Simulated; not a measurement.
# C6H6NO: the cost of one run

Computed with an electronic-structure code (the levels named in each step, unless a step's input says otherwise).

## Step 1: Starting point

Bond lengths: N1–O2 1.110 Å, C3–C4 1.400 Å, C4–C5 1.404 Å, C5–C6 1.399 Å, C6–C7 1.395 Å, C3–C8 1.395 Å, C7–C8 1.393 Å, C3–H9 1.080 Å, C4–H10 1.080 Å, C5–H11 1.080 Å, C6–H12 1.080 Å, C7–H13 1.080 Å, C8–H14 1.080 Å. Angles (14 of 18 angles, heavy atoms first): C3–C4–C5 119.9°, C4–C3–C8 119.9°, C4–C5–C6 119.8°, C5–C6–C7 120.0°, C6–C7–C8 120.2°, C3–C8–C7 120.2°, C3–C4–H10 120.2°, C5–C4–H10 120.0°, C4–C3–H9 119.9°, C8–C3–H9 120.2°, C4–C5–H11 120.0°, C6–C5–H11 120.2°, C5–C6–H12 119.9°, C7–C6–H12 120.1°.

Structure file:

```xyz
14

N     0.1827    1.6679   -1.6913
O     0.2385    0.8970   -0.8939
C    -0.3142    0.5347    1.4174
C    -1.3296    0.1490    0.5341
C    -1.0929   -0.8720   -0.4002
C     0.1562   -1.4999   -0.4428
C     1.1626   -1.1104    0.4406
C     0.9286   -0.0974    1.3681
H    -0.4963    1.3201    2.1359
H    -2.2929    0.6372    0.5676
H    -1.8737   -1.1674   -1.0860
H     0.3375   -2.2892   -1.1569
H     2.1229   -1.6030    0.4113
H     1.7075    0.1940    2.0568
```

## Step 2: A rough first relaxation, PBE-D4/def2-SVP

This run stands in another session on the same molecule. It ended at:

```xyz
14

N     0.6855    1.8378   -1.8108
O     0.4190    1.0686   -1.0508
C    -0.3787    0.5111    1.4536
C    -1.4250    0.0611    0.6187
C    -1.1843   -0.9592   -0.3276
C     0.1029   -1.5294   -0.4391
C     1.1492   -1.0794    0.3959
C     0.9084   -0.0591    1.3421
H    -0.5685    1.3003    2.1971
H    -2.4304    0.4998    0.7112
H    -2.0020   -1.3158   -0.9726
H     0.2886   -2.3306   -1.1708
H     2.1503   -1.5302    0.3153
H     1.7219    0.2855    1.9988
```

## Step 3: Relaxation, HF/STO-3G

Contents of input.yaml:

```yaml
crystal:
  periodic: [false, false, false]
  atoms:
    - { symbol: "N", position_ang: [0.68553136, 1.83778374, -1.8107823] }
    - { symbol: O, position_ang: [0.41895645, 1.06856205, -1.05080546] }
    - { symbol: C, position_ang: [-0.37871495, 0.51112401, 1.45357731] }
    - { symbol: C, position_ang: [-1.42504594, 0.06113686, 0.61868806] }
    - { symbol: C, position_ang: [-1.18428016, -0.95916233, -0.32762879] }
    - { symbol: C, position_ang: [0.1029479, -1.52935296, -0.43914862] }
    - { symbol: C, position_ang: [1.14924747, -1.0793668, 0.39586188] }
    - { symbol: C, position_ang: [0.90842622, -0.05905796, 1.34208358] }
    - { symbol: H, position_ang: [-0.56850885, 1.30034819, 2.1971082] }
    - { symbol: H, position_ang: [-2.4304035, 0.49984389, 0.71115435] }
    - { symbol: H, position_ang: [-2.00198239, -1.31580938, -0.97257846] }
    - { symbol: H, position_ang: [0.28861731, -2.33058319, -1.1708348] }
    - { symbol: H, position_ang: [2.15030993, -1.53015085, 0.31532942] }
    - { symbol: H, position_ang: [1.72191915, 0.28548473, 1.99881562] }
total_charge: 1
basis:
  gaussian: { orbitals: STO-3G }
hamiltonian:
  xc: hf
relax:
  f_tol: 0.004
  max_steps: 150
```

Launch:

```
> dft run input.yaml --threads 4 --pin off --max-ram 10240MiB --backend cpu --events-out ev --progress --plain --runs-dir out
```

**Question.** How long does this run take on 4 threads of Intel Xeon at 2.70GHz, shared host, and how much memory does it need?

About 5.3 s, with a peak of 0.13 GiB.
